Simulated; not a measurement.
# TiRu2: a trial structure relaxed, part 2 of 3

Where does TiRu2 go from the start given, YCd2 type (P-3m1, No. 164)?

DFT PBE, scalar-relativistic, plane waves, PAW. The steps go on from the part before.

## 3. Rough relaxation on the coarse mesh

input.yaml

```yaml
crystal:
  lattice:
    - [3.9852735784, 0.0, 0.0]
    - [-1.9926367892, 3.4513481599, 0.0]
    - [0.0, 0.0, 2.857934837]
  atoms:
    - { symbol: Ti, position: [0.0, 0.0, 0.0] }
    - { symbol: Ru, position: [0.3333333333, 0.6666666667, 0.4783] }
    - { symbol: Ru, position: [0.6666666667, 0.3333333333, 0.5217] }
basis:
  ecutwfc: 420
kpoints:
  mp_grid: { grid: [6, 6, 6] }
hamiltonian:
  xc: pbe
scf:
  occupations: { method: gaussian, width: 0.1 }
  lower_state_search: "off"
output:
  forces: true
  stress: true
  eigenvalues: true
relax:
  adjacent_minimum: "off"
  f_tol: 0.04
  max_steps: 70
  cell: { stress_tol: 0.4 }
```

Run with:

```sh
$ dft run input.yaml --threads 1 --pin off --max-ram 2560MiB --backend cpu --events-out ev --progress --plain --runs-dir out
```

The log of the run:

```text
Warning: RAYON_NUM_THREADS=1 ignored (pool sized by the plan → 1); use --threads N
Engine: dft, x86_64-unknown-linux-gnu
Pseudopotentials: kind: paw
Pseudopotential: Ti, paw, valence charge 12, recommended cutoff 420 eV (normal), Ti.paw
Pseudopotential: Ru, paw, valence charge 16, recommended cutoff 420 eV (normal), Ru.paw
Functional definition: PBE
  parameter kappa = 0.804
  parameter beta = 0.06672455060314922
  exchange = pbe_x(kappa = kappa, mu = beta*pi^2/3)
  correlation = pbe_c(beta = beta)
Crystal: 3 atoms, lattice volume = 39.310 Å³
Basis set: ecut = 420 eV, 777 PW (Γ), exchange–correlation on 54×54×40 points (8 copies of the dense FFT grid, shifted against one another)
Bands: 27, of which v1, the nominal top of the filled ones, is band 22 counted from 1 (21 counted from 0)
Symmetry: 12 space group operations
Space group: P-3m1 (ITA 164), of the structure as read, at distance tolerance 3.4e-5 Å
k-points: 34 of 216
Non-local potential: Ti, projectors of the file, l = 0: 3, l = 1: 2, l = 2: 3, l = 3: 1
Non-local potential: Ru, projectors of the file, l = 0: 3, l = 1: 2, l = 2: 2, l = 3: 1
PAW form: soft (Blöchl's): semilocal exchange-correlation on the pseudo side does not see the compensation charge
PAW one-centre angular grid: Ti, 590 points (default); XC on 64 Gauss nodes
PAW one-centre angular grid: Ru, 590 points (default); XC on 64 Gauss nodes
Initial density: superposition of atomic densities (neutral atoms: chi_scale 0, normalization atom), corrected by the library's trained network
Initial wavefunctions: pseudopotential atomic-orbital guess
Functional: x = pbe(κ = 0.804, μ = 0.2195149727645171), c = pbe(β = 0.06672455060314922)
SCF iter   1: F=—  HF=-14256.361062 eV  |F-HF|=—  |Δ(HF+E_count)|=         —  Δρ=1.33e-2  dr2=4.35e-2  ethr=1.77e-3  ⟨swp⟩=4.9  Hψ=3324  notcnv=0
preconditioner: auto → none  [metal: Δε(μ)=0.074 eV  Ē_g=4.966 eV  σ=0.100 eV  W_gap=0.37  n_scr=8 (ndim 8)  ℏωp=26.5 eV  f_vac=0.000  D(μ)=1.55/eV (n_scr^D=8)  sad-step TF]
SCF iter   2: F=—  HF=-14256.354854 eV  |F-HF|=—  |Δ(HF+E_count)|=   6.21e-3  Δρ=6.95e-3  dr2=1.34e-2  ethr=9.89e-5  ⟨swp⟩=1.1  Hψ=1192  notcnv=0
SCF iter   3: F=—  HF=-14256.352793 eV  |F-HF|=—  |Δ(HF+E_count)|=   2.06e-3  Δρ=8.40e-4  dr2=3.07e-4  ethr=3.05e-5  ⟨swp⟩=2.4  Hψ=1561  notcnv=0  defer=1
SCF iter   4: F=—  HF=-14256.352783 eV  |F-HF|=—  |Δ(HF+E_count)|=   1.04e-5  Δρ=4.34e-4  dr2=7.26e-5  ethr=6.98e-7  ⟨swp⟩=2.7  Hψ=1653  notcnv=0  defer=1
SCF iter   5: F=—  HF=-14256.352720 eV  |F-HF|=—  |Δ(HF+E_count)|=   6.26e-5  Δρ=5.15e-5  dr2=5.01e-7  ethr=1.65e-7  ⟨swp⟩=3.0  Hψ=1688  notcnv=0  defer=3
SCF iter   6: F=-14256.352720 eV  HF=-14256.352720 eV  |F-HF|=2.69e-8  |Δ(HF+E_count)|=   6.05e-8  Δρ=1.27e-5  dr2=4.65e-8  ethr=2.27e-10  ⟨swp⟩=5.7  Hψ=3975  notcnv=0
SCF 1 converged in 6 iterations: F = -14256.352720 eV  dr2 = 4.65e-8
relax step   1: F+E_penalty+E_count = -14256.35272032 eV  Δ(F+E_penalty+E_count) = +0.000e0 eV  max|allowed force component| = 9.363e-1 eV/Å  Δτ_max = 0.0000 Å  P = +47.846 GPa  Ω = 39.310 Å³  (6 SCF iters, dr2 threshold 1.00e-7 eV, accepted)
Crystal: 3 atoms, lattice volume = 43.902 Å³
Basis set: ecut = 420 eV, 831 PW (Γ), exchange–correlation on 54×54×40 points (8 copies of the dense FFT grid, shifted against one another)
Initial density: handed on by an earlier stage of this run
Initial wavefunctions: those handed on with the density
iter 1 solved again at ethr=2.82e-3 eV; its pass at ethr=3.10e-3 eV (dr2=1.24e0 eV) is discarded
SCF iter   1: F=—  HF=-14257.428348 eV  |F-HF|=—  |Δ(HF+E_count)|=         —  Δρ=3.76e-2  dr2=1.25e0  ethr=2.82e-3  ⟨swp⟩=1.0  Hψ=5252  notcnv=0
preconditioner: auto → none  [metal: Δε(μ)=0.007 eV  Ē_g=4.482 eV  σ=0.100 eV  W_gap=0.04  n_scr=8 (ndim 8)  ℏωp=25.1 eV  f_vac=0.000  D(μ)=2.12/eV (n_scr^D=20)]
SCF iter   2: F=—  HF=-14257.315416 eV  |F-HF|=—  |Δ(HF+E_count)|=   1.13e-1  Δρ=1.01e-2  dr2=7.26e-2  ethr=2.82e-3  ⟨swp⟩=2.1  Hψ=1128  notcnv=0
SCF iter   3: F=—  HF=-14257.307989 eV  |F-HF|=—  |Δ(HF+E_count)|=   7.43e-3  Δρ=2.08e-3  dr2=1.76e-3  ethr=1.65e-4  ⟨swp⟩=2.1  Hψ=1238  notcnv=0  defer=1
SCF iter   4: F=—  HF=-14257.307727 eV  |F-HF|=—  |Δ(HF+E_count)|=   2.62e-4  Δρ=9.25e-4  dr2=1.73e-4  ethr=4.00e-6  ⟨swp⟩=2.4  Hψ=1630  notcnv=0  defer=1
SCF iter   5: F=—  HF=-14257.307754 eV  |F-HF|=—  |Δ(HF+E_count)|=   2.75e-5  Δρ=2.59e-4  dr2=3.10e-5  ethr=3.92e-7  ⟨swp⟩=2.2  Hψ=1282  notcnv=0  defer=1
SCF iter   6: F=—  HF=-14257.307755 eV  |F-HF|=—  |Δ(HF+E_count)|=   6.33e-7  Δρ=6.60e-5  dr2=2.04e-6  ethr=7.05e-8  ⟨swp⟩=1.4  Hψ=967  notcnv=0  defer=2
SCF iter   7: F=-14257.307755 eV  HF=-14257.307755 eV  |F-HF|=6.72e-9  |Δ(HF+E_count)|=   1.57e-7  Δρ=8.33e-6  dr2=8.60e-9  ethr=6.82e-10  ⟨swp⟩=5.3  Hψ=3851  notcnv=0
SCF 2 converged in 7 iterations: F = -14257.307755 eV  dr2 = 8.60e-9
relax step   2: F+E_penalty+E_count = -14257.30775509 eV  Δ(F+E_penalty+E_count) = -9.550e-1 eV  max|allowed force component| = 2.398e-1 eV/Å  Δτ_max = 0.0440 Å  P = +8.665 GPa  Ω = 43.902 Å³  energy of the carried Pulay correction = -2.107e-3 eV  (7 SCF iters, dr2 threshold 3.00e-7 eV, accepted)
Crystal: 3 atoms, lattice volume = 44.559 Å³
Basis set: ecut = 420 eV, 879 PW (Γ), exchange–correlation on 54×54×40 points (8 copies of the dense FFT grid, shifted against one another)
iter 1 solved again at ethr=1.38e-5 eV; its pass at ethr=3.10e-3 eV (dr2=6.06e-3 eV) is discarded
SCF iter   1: F=—  HF=-14257.394935 eV  |F-HF|=—  |Δ(HF+E_count)|=         —  Δρ=5.05e-3  dr2=6.34e-3  ethr=1.38e-5  ⟨swp⟩=2.2  Hψ=5344  notcnv=0
preconditioner: auto → none  [metal: Δε(μ)=0.024 eV  Ē_g=4.200 eV  σ=0.100 eV  W_gap=0.13  n_scr=8 (ndim 8)  ℏωp=24.9 eV  f_vac=0.000  D(μ)=2.67/eV (n_scr^D=26)]
SCF iter   2: F=—  HF=-14257.393511 eV  |F-HF|=—  |Δ(HF+E_count)|=   1.42e-3  Δρ=1.91e-3  dr2=6.19e-4  ethr=1.38e-5  ⟨swp⟩=2.9  Hψ=1553  notcnv=0
SCF iter   3: F=—  HF=-14257.393552 eV  |F-HF|=—  |Δ(HF+E_count)|=   4.13e-5  Δρ=5.31e-4  dr2=4.96e-5  ethr=1.41e-6  ⟨swp⟩=1.6  Hψ=1026  notcnv=0
SCF iter   4: F=—  HF=-14257.393562 eV  |F-HF|=—  |Δ(HF+E_count)|=   1.01e-5  Δρ=8.02e-5  dr2=2.34e-6  ethr=1.13e-7  ⟨swp⟩=2.4  Hψ=1205  notcnv=0
iter 5 did not close the SCF: its close was put off for the readings that it lacked (scf_convergence_deferred on its scf_iter line)
SCF iter   5: F=-14257.393561 eV  HF=-14257.393562 eV  |F-HF|=7.85e-8  |Δ(HF+E_count)|=   4.15e-7  Δρ=2.25e-5  dr2=1.44e-7  ethr=5.33e-9  ⟨swp⟩=2.7  Hψ=1688  notcnv=0
SCF iter   6: F=-14257.393562 eV  HF=-14257.393562 eV  |F-HF|=5.26e-10  |Δ(HF+E_count)|=   8.85e-9  Δρ=4.48e-6  dr2=3.51e-9  ethr=3.26e-10  ⟨swp⟩=2.1  Hψ=3174  notcnv=0
SCF 3 converged in 6 iterations: F = -14257.393562 eV  dr2 = 3.51e-9
relax step   3: F+E_penalty+E_count = -14257.39356155 eV  Δ(F+E_penalty+E_count) = -8.581e-2 eV  max|allowed force component| = 1.246e-2 eV/Å  Δτ_max = 0.0171 Å  P = +2.640 GPa  Ω = 44.559 Å³  energy of the carried Pulay correction = -2.390e-3 eV  (6 SCF iters, dr2 threshold 3.00e-7 eV, accepted)
Crystal: 3 atoms, lattice volume = 44.833 Å³
iter 1 solved again at ethr=5.80e-6 eV; its pass at ethr=3.10e-3 eV (dr2=2.55e-3 eV) is discarded
SCF iter   1: F=—  HF=-14257.402725 eV  |F-HF|=—  |Δ(HF+E_count)|=         —  Δρ=2.95e-3  dr2=2.32e-3  ethr=5.80e-6  ⟨swp⟩=2.0  Hψ=4593  notcnv=0
preconditioner: auto → none  [metal: Δε(μ)=0.032 eV  Ē_g=4.150 eV  σ=0.100 eV  W_gap=0.18  n_scr=8 (ndim 8)  ℏωp=24.8 eV  f_vac=0.000  D(μ)=2.75/eV (n_scr^D=26)]
SCF iter   2: F=—  HF=-14257.402327 eV  |F-HF|=—  |Δ(HF+E_count)|=   3.97e-4  Δρ=9.11e-4  dr2=1.53e-4  ethr=5.28e-6  ⟨swp⟩=1.6  Hψ=988  notcnv=0
SCF iter   3: F=—  HF=-14257.402329 eV  |F-HF|=—  |Δ(HF+E_count)|=   1.63e-6  Δρ=3.10e-4  dr2=1.90e-5  ethr=3.49e-7  ⟨swp⟩=1.3  Hψ=933  notcnv=0
iter 4 did not close the SCF: its close was put off for the readings that it lacked (scf_convergence_deferred on its scf_iter line)
SCF iter   4: F=-14257.402332 eV  HF=-14257.402332 eV  |F-HF|=5.75e-8  |Δ(HF+E_count)|=   2.83e-6  Δρ=3.16e-5  dr2=1.96e-7  ethr=4.32e-8  ⟨swp⟩=1.7  Hψ=948  notcnv=0
iter 5 did not close the SCF: its close was put off for the readings that it lacked (scf_convergence_deferred on its scf_iter line)
SCF iter   5: F=-14257.402332 eV  HF=-14257.402332 eV  |F-HF|=5.23e-9  |Δ(HF+E_count)|=   2.70e-8  Δρ=4.98e-6  dr2=8.10e-9  ethr=4.45e-10  ⟨swp⟩=2.0  Hψ=1668  notcnv=0
SCF iter   6: F=-14257.402332 eV  HF=-14257.402332 eV  |F-HF|=3.18e-10  |Δ(HF+E_count)|=   1.60e-9  Δρ=1.67e-6  dr2=8.35e-10  ethr=1.84e-11  ⟨swp⟩=2.0  Hψ=2685  notcnv=0
SCF 4 converged in 6 iterations: F = -14257.402332 eV  dr2 = 8.35e-10
relax step   4: F+E_penalty+E_count = -14257.40233184 eV  Δ(F+E_penalty+E_count) = -8.770e-3 eV  max|allowed force component| = 7.553e-3 eV/Å  Δτ_max = 0.0003 Å  P = +0.337 GPa  Ω = 44.833 Å³  energy of the carried Pulay correction = -2.506e-3 eV  (6 SCF iters, dr2 threshold 3.00e-7 eV, accepted)
Basis set: ecut = 420 eV, 879 PW (Γ), exchange–correlation on 60×60×40 points (8 copies of the dense FFT grid, shifted against one another)
Initial wavefunctions: pseudopotential atomic-orbital guess (no wavefunctions were taken with the density)
iter 1 solved again at ethr=4.53e-8 eV; its pass at ethr=3.10e-3 eV (dr2=1.99e-5 eV) is discarded
SCF iter   1: F=—  HF=-14257.406195 eV  |F-HF|=—  |Δ(HF+E_count)|=         —  Δρ=8.39e-4  dr2=1.15e-5  ethr=4.53e-8  ⟨swp⟩=3.0  Hψ=5950  notcnv=0
preconditioner: auto → none  [metal: Δε(μ)=0.019 eV  Ē_g=4.154 eV  σ=0.100 eV  W_gap=0.10  n_scr=8 (ndim 8)  ℏωp=24.8 eV  f_vac=0.000  D(μ)=2.75/eV (n_scr^D=26)]
SCF iter   2: F=—  HF=-14257.406604 eV  |F-HF|=—  |Δ(HF+E_count)|=   4.09e-4  Δρ=4.19e-4  dr2=3.09e-6  ethr=2.61e-8  ⟨swp⟩=2.2  Hψ=1585  notcnv=0
SCF iter   3: F=—  HF=-14257.406726 eV  |F-HF|=—  |Δ(HF+E_count)|=   1.22e-4  Δρ=4.59e-5  dr2=4.35e-7  ethr=7.01e-9  ⟨swp⟩=2.0  Hψ=1257  notcnv=0
SCF iter   4: F=—  HF=-14257.406727 eV  |F-HF|=—  |Δ(HF+E_count)|=   6.62e-7  Δρ=6.50e-6  dr2=1.73e-8  ethr=9.88e-10  ⟨swp⟩=2.5  Hψ=1679  notcnv=0
iter 5 did not close the SCF: its close was put off for the readings that it lacked (scf_convergence_deferred on its scf_iter line)
SCF iter   5: F=-14257.406727 eV  HF=-14257.406727 eV  |F-HF|=3.06e-10  |Δ(HF+E_count)|=   1.09e-8  Δρ=1.48e-6  dr2=8.32e-10  ethr=3.93e-11  ⟨swp⟩=1.7  Hψ=1121  notcnv=0
SCF iter   6: F=-14257.406727 eV  HF=-14257.406727 eV  |F-HF|=1.46e-11  |Δ(HF+E_count)|=  2.29e-10  Δρ=2.21e-7  dr2=1.65e-11  ethr=1.89e-12  ⟨swp⟩=2.0  Hψ=3037  notcnv=0
SCF 5 converged in 6 iterations: F = -14257.406727 eV  dr2 = 1.65e-11
relax step   5: F+E_penalty+E_count = -14257.40672661 eV  Δ(F+E_penalty+E_count) = -4.395e-3 eV  max|allowed force component| = 7.552e-3 eV/Å  Δτ_max = 0.0000 Å  P = +0.535 GPa  Ω = 44.833 Å³  stress off target by 6.13e-1 GPa  SCF on the basis re-selected at this cell (its energy is not comparable with the rows above)  (6 SCF iters)
basis re-selected at this cell: Δ(F+E_penalty+E_count) = -4.395e-3 eV, ΔP = +0.197 GPa vs the last step (what re-selecting the basis moved, of the pressure what is left beyond the Pulay correction that the steps carried, after the strain that the cell walked since its last selection, with what the two solves' SCF thresholds leave and, on support functions, any second-order correction that the steps lacked; it is no measure of the basis error at this ecutwfc). The dense FFT grid was sized anew with the basis: this SCF ran on 30×30×20 points, the steps before it on 27×27×20, so part of this shift can come from that change (see relax.cell in the input reference). This SCF's stress stands 6.13e-1 GPa from its target on what of the cell is left free (relax.cell.stress_tol is 4.00e-1 GPa) and its largest allowed force component is 7.55e-3 eV/Å (relax.f_tol is 4.00e-2 eV/Å): not within both, so this SCF does not close the relaxation
Crystal: 3 atoms, lattice volume = 44.968 Å³
iter 1 solved again at ethr=4.23e-6 eV; its pass at ethr=3.10e-3 eV (dr2=1.86e-3 eV) is discarded
SCF iter   1: F=—  HF=-14257.406959 eV  |F-HF|=—  |Δ(HF+E_count)|=         —  Δρ=1.40e-3  dr2=1.84e-3  ethr=4.23e-6  ⟨swp⟩=1.1  Hψ=3448  notcnv=0
preconditioner: auto → none  [metal: Δε(μ)=0.008 eV  Ē_g=4.143 eV  σ=0.100 eV  W_gap=0.05  n_scr=8 (ndim 8)  ℏωp=24.8 eV  f_vac=0.000  D(μ)=2.75/eV (n_scr^D=26)]
SCF iter   2: F=—  HF=-14257.406848 eV  |F-HF|=—  |Δ(HF+E_count)|=   1.11e-4  Δρ=4.71e-4  dr2=1.82e-4  ethr=4.18e-6  ⟨swp⟩=1.1  Hψ=922  notcnv=0
SCF iter   3: F=—  HF=-14257.406855 eV  |F-HF|=—  |Δ(HF+E_count)|=   7.49e-6  Δρ=1.34e-4  dr2=1.49e-5  ethr=4.13e-7  ⟨swp⟩=1.5  Hψ=950  notcnv=0
iter 4 did not close the SCF: its close was put off for the readings that it lacked (scf_convergence_deferred on its scf_iter line)
SCF iter   4: F=-14257.406854 eV  HF=-14257.406854 eV  |F-HF|=4.40e-9  |Δ(HF+E_count)|=   1.18e-6  Δρ=2.95e-5  dr2=1.02e-7  ethr=3.39e-8  ⟨swp⟩=2.0  Hψ=1384  notcnv=0
iter 5 did not close the SCF: its close was put off for the readings that it lacked (scf_convergence_deferred on its scf_iter line)
SCF iter   5: F=-14257.406854 eV  HF=-14257.406854 eV  |F-HF|=1.34e-9  |Δ(HF+E_count)|=   1.66e-8  Δρ=7.03e-6  dr2=8.21e-9  ethr=2.33e-10  ⟨swp⟩=2.4  Hψ=1291  notcnv=0
SCF iter   6: F=-14257.406854 eV  HF=-14257.406854 eV  |F-HF|=1.44e-10  |Δ(HF+E_count)|=  4.82e-10  Δρ=7.69e-7  dr2=2.47e-10  ethr=1.87e-11  ⟨swp⟩=1.7  Hψ=2544  notcnv=0
SCF 6 converged in 6 iterations: F = -14257.406854 eV  dr2 = 2.47e-10
relax step   6: F+E_penalty+E_count = -14257.40685427 eV  Δ(F+E_penalty+E_count) = -1.277e-4 eV  max|allowed force component| = 8.144e-4 eV/Å  Δτ_max = 0.0007 Å  P = -0.119 GPa  Ω = 44.968 Å³  energy of the carried Pulay correction = -4.528e-5 eV  (6 SCF iters, dr2 threshold 3.00e-7 eV, accepted)
iter 1 solved again at ethr=2.21e-8 eV; its pass at ethr=3.10e-3 eV (dr2=9.73e-6 eV) is discarded
SCF iter   1: F=—  HF=-14257.406874 eV  |F-HF|=—  |Δ(HF+E_count)|=         —  Δρ=4.73e-5  dr2=2.53e-8  ethr=2.21e-8  ⟨swp⟩=3.0  Hψ=5968  notcnv=0
preconditioner: auto → none  [metal: Δε(μ)=0.017 eV  Ē_g=4.139 eV  σ=0.100 eV  W_gap=0.10  n_scr=8 (ndim 8)  ℏωp=24.8 eV  f_vac=0.000  D(μ)=2.76/eV (n_scr^D=26)]
SCF iter   2: F=—  HF=-14257.406901 eV  |F-HF|=—  |Δ(HF+E_count)|=   2.70e-5  Δρ=2.36e-5  dr2=6.11e-9  ethr=5.76e-11  ⟨swp⟩=2.0  Hψ=1623  notcnv=0
iter 3 did not close the SCF: its close was put off for the readings that it lacked (scf_convergence_deferred on its scf_iter line)
SCF iter   3: F=-14257.406901 eV  HF=-14257.406901 eV  |F-HF|=2.57e-9  |Δ(HF+E_count)|=   5.56e-7  Δρ=2.26e-6  dr2=8.93e-10  ethr=1.39e-11  ⟨swp⟩=2.0  Hψ=1205  notcnv=0
iter 4 did not close the SCF: its close was put off for the readings that it lacked (scf_convergence_deferred on its scf_iter line)
SCF iter   4: F=-14257.406901 eV  HF=-14257.406901 eV  |F-HF|=1.82e-12  |Δ(HF+E_count)|=   3.02e-9  Δρ=2.06e-7  dr2=1.50e-11  ethr=2.03e-12  ⟨swp⟩=2.4  Hψ=1664  notcnv=0
iter 5 did not close the SCF: its close was put off for the readings that it lacked (scf_convergence_deferred on its scf_iter line)
SCF iter   5: F=-14257.406901 eV  HF=-14257.406901 eV  |F-HF|=7.28e-12  |Δ(HF+E_count)|=  7.28e-12  Δρ=9.85e-8  dr2=1.23e-12  ethr=1.00e-12  ⟨swp⟩=1.0  Hψ=918  notcnv=0
iter 6 did not close the SCF: its close was put off for the readings that it lacked (scf_convergence_deferred on its scf_iter line)
SCF iter   6: F=-14257.406901 eV  HF=-14257.406901 eV  |F-HF|=1.82e-12  |Δ(HF+E_count)|=  7.28e-12  Δρ=1.79e-8  dr2=1.54e-13  ethr=1.00e-12  ⟨swp⟩=1.0  Hψ=918  notcnv=0
SCF iter   7: F=-14257.406901 eV  HF=-14257.406901 eV  |F-HF|=3.64e-12  |Δ(HF+E_count)|=  1.82e-12  Δρ=2.59e-9  dr2=2.66e-15  ethr=1.00e-12  ⟨swp⟩=1.3  Hψ=1988  notcnv=0
SCF 7 converged in 7 iterations: F = -14257.406901 eV  dr2 = 2.66e-15
relax step   7: F+E_penalty+E_count = -14257.40690125 eV  Δ(F+E_penalty+E_count) = -4.697e-5 eV  max|allowed force component| = 8.143e-4 eV/Å  Δτ_max = 0.0000 Å  P = -0.123 GPa  Ω = 44.968 Å³  stress off target by 1.68e-1 GPa  SCF on the basis re-selected at this cell (its energy is not comparable with the rows above)  (7 SCF iters)
basis re-selected at this cell: Δ(F+E_penalty+E_count) = -4.697e-5 eV, ΔP = -0.003 GPa vs the last step (what re-selecting the basis moved, of the pressure what is left beyond the Pulay correction that the steps carried, after the strain that the cell walked since its last selection, with what the two solves' SCF thresholds leave and, on support functions, any second-order correction that the steps lacked; it is no measure of the basis error at this ecutwfc). This SCF's stress stands 1.68e-1 GPa from its target on what of the cell is left free (relax.cell.stress_tol is 4.00e-1 GPa) and its largest allowed force component is 8.14e-4 eV/Å (relax.f_tol is 4.00e-2 eV/Å): within both
SCF converged after 7 iterations
Free energy (F): -14257.406901 eV
Harris-Foulkes:  -14257.406901 eV  (|F-HF|=3.64e-12)
Internal energy: -14257.393123 eV  (E = F + TS)
E sigma→0 (E₀):  -14257.400012 eV
Entropy (-TS):   -0.013778 eV (-4.593 meV/atom)
Fermi energy:    19.213131 eV
--- Per-component energies (eV) ---
  E_band       = -323.505869
  E_kinetic    = 1302.590168
  E_local      = -3591.593683  (includes V_loc(G=0)·N_el)
  E_nonlocal   = 694.872262
  E_hartree    = 1243.152297
  E_xc         = -478.801514
  E_vxc        = -600.663460  (∫ρ·V_xc dr)
  E_paw        = -7969.471352  (= ΣΔE_a)
  E_vpaw       = -615.015549  (= ΣTr[D̂ρ^β])
  E_aug_tail   = -0.000198  (compensation charges beyond the density's cutoff)
  E_ewald      = -5458.141103
  E_smearing   = -0.013778  (= −TS)
  E_closure    = -0.000000  (closes the sum)
  Σ components = -14257.406901   (vs F -14257.406901, Δ=0.00e0)
--- Forces (eV/Å), atoms counted from 1 ---
  atom   1  Ti     0.00000000    -0.00000000     0.00000000
  atom   2  Ru    -0.00000000     0.00000000    -0.00081429
  atom   3  Ru     0.00000000    -0.00000000     0.00081429
  max |Σ_I F_I| component: 4.63e-18 eV/Å
--- Stress (GPa, compression-positive) ---
       -0.100055      -0.000000      -0.000000
        0.000000      -0.100055      -0.000000
       -0.000000      -0.000000      -0.167941
  P = ⅓ Tr σ = -0.1227 GPa (-1.227 kbar)
--- Band table (eV; the first three rows and the last of 34) ---
  k-point 0: bands = ["-53.5003", "-53.2721", "-37.7328", "-23.8320", "-23.8320", "-23.2376", "-23.0674", "-23.0674", "-23.0575", "-13.9599", "-13.9599", "-13.7901", "12.0903", "14.5017", "16.3959", "16.3959", "16.7791", "16.8060", "16.8060", "17.8732", "17.8732", "19.1687", "19.1687", "19.1787", "19.3150", "19.3150", "22.1659"]
  k-point 1: bands = ["-53.4923", "-53.2648", "-37.7188", "-23.8220", "-23.8220", "-23.3262", "-23.1366", "-23.0594", "-23.0594", "-13.9486", "-13.9486", "-13.9084", "12.7096", "15.0182", "16.1736", "16.1736", "16.2136", "16.2136", "17.3906", "17.3906", "17.6589", "18.8519", "18.8519", "19.7538", "20.4236", "20.4236", "22.0534"]
  k-point 2: bands = ["-53.4763", "-53.2501", "-37.6909", "-23.8019", "-23.8019", "-23.5005", "-23.2925", "-23.0433", "-23.0433", "-14.1399", "-13.9257", "-13.9257", "14.0474", "15.0175", "15.0175", "15.8544", "15.8544", "16.2701", "17.3944", "17.3944", "18.2489", "18.2489", "19.8709", "21.2048", "21.5800", "21.5800", "21.9722"]
  k-point 33: bands = ["-53.3564", "-53.3564", "-37.6759", "-23.8919", "-23.4814", "-23.4814", "-23.4160", "-23.4160", "-22.9318", "-14.2423", "-13.9140", "-13.9140", "13.9902", "14.8528", "15.8740", "15.8740", "16.1893", "16.1893", "17.4247", "17.4247", "19.0544", "19.7376", "19.7376", "21.3252", "21.4661", "21.4661", "21.8265"]
--- Relaxed structure (5 steps of the walk, 5 accepted, 2 SCFs on fresh bases) ---
  F+E_penalty+E_count = -14257.40690125 eV   max|allowed force component| = 8.143e-4 eV/Å   (the final SCF, on the basis selected at the relaxed cell)
  cell:  # Å, volume = 44.9677 Å³
    - [4.287369336184107, -9.029399577454948e-34, -1.8811249119697808e-34]
    - [-2.1436846680920536, 3.7129707605418623, -4.8584137172326025e-33]
    - [1.375979580619409e-33, -3.777198848759163e-33, 2.8248037462076736]
  atoms:
    - { symbol: Ti, position: [-3.070076865521864e-34, -3.4101375280158014e-35, 1.624949332418798e-18] }
    - { symbol: Ru, position: [0.3333333333333333, 0.6666666666666666, 0.5000238723300412] }
    - { symbol: Ru, position: [0.6666666666666665, 0.3333333333333333, 0.4999761276699589] }
```

Run time: 9.2 s. Hardware: 1 thread of Intel Xeon 6975P-C (Granite Rapids), shared host; peak memory 0.41 GiB.

Relaxation path:

| step | energy from step 1 (eV/cell) | largest force component (eV/Å) | pressure (GPa) | volume (Å³) |
| --- | --- | --- | --- | --- |
| 1 | 0.0000 | 0.9363 | 47.85 | 39.31 |
| 2 | -0.9550 | 0.2398 | 8.66 | 43.90 |
| 3 | -1.0408 | 0.0125 | 2.64 | 44.56 |
| 4 | -1.0496 | 0.0076 | 0.34 | 44.83 |
| 5 | -1.0540 | 0.0076 | 0.53 | 44.83 |
| 6 | -1.0541 | 0.0008 | -0.12 | 44.97 |
| 7 | -1.0542 | 0.0008 | -0.12 | 44.97 |

Step 1 is the start. Steps 5, 7 each repeat the geometry before them on a plane-wave basis chosen anew, so the energy can jump there without any move.

|  | before | after | change |
| --- | --- | --- | --- |
| a (Å) | 3.985 | 4.287 | +7.6 % |
| b (Å) | 3.985 | 4.287 | +7.6 % |
| c (Å) | 2.858 | 2.825 | -1.2 % |
| volume (Å³/atom) | 13.10 | 14.99 | +14.4 % |
| shortest distance (Å) | 2.304 | 2.475 | +7.4 % |
| space group (0.01 Å) | P-3m1 | P6/mmm | changed |

(Part 2 of 3 ends here.)
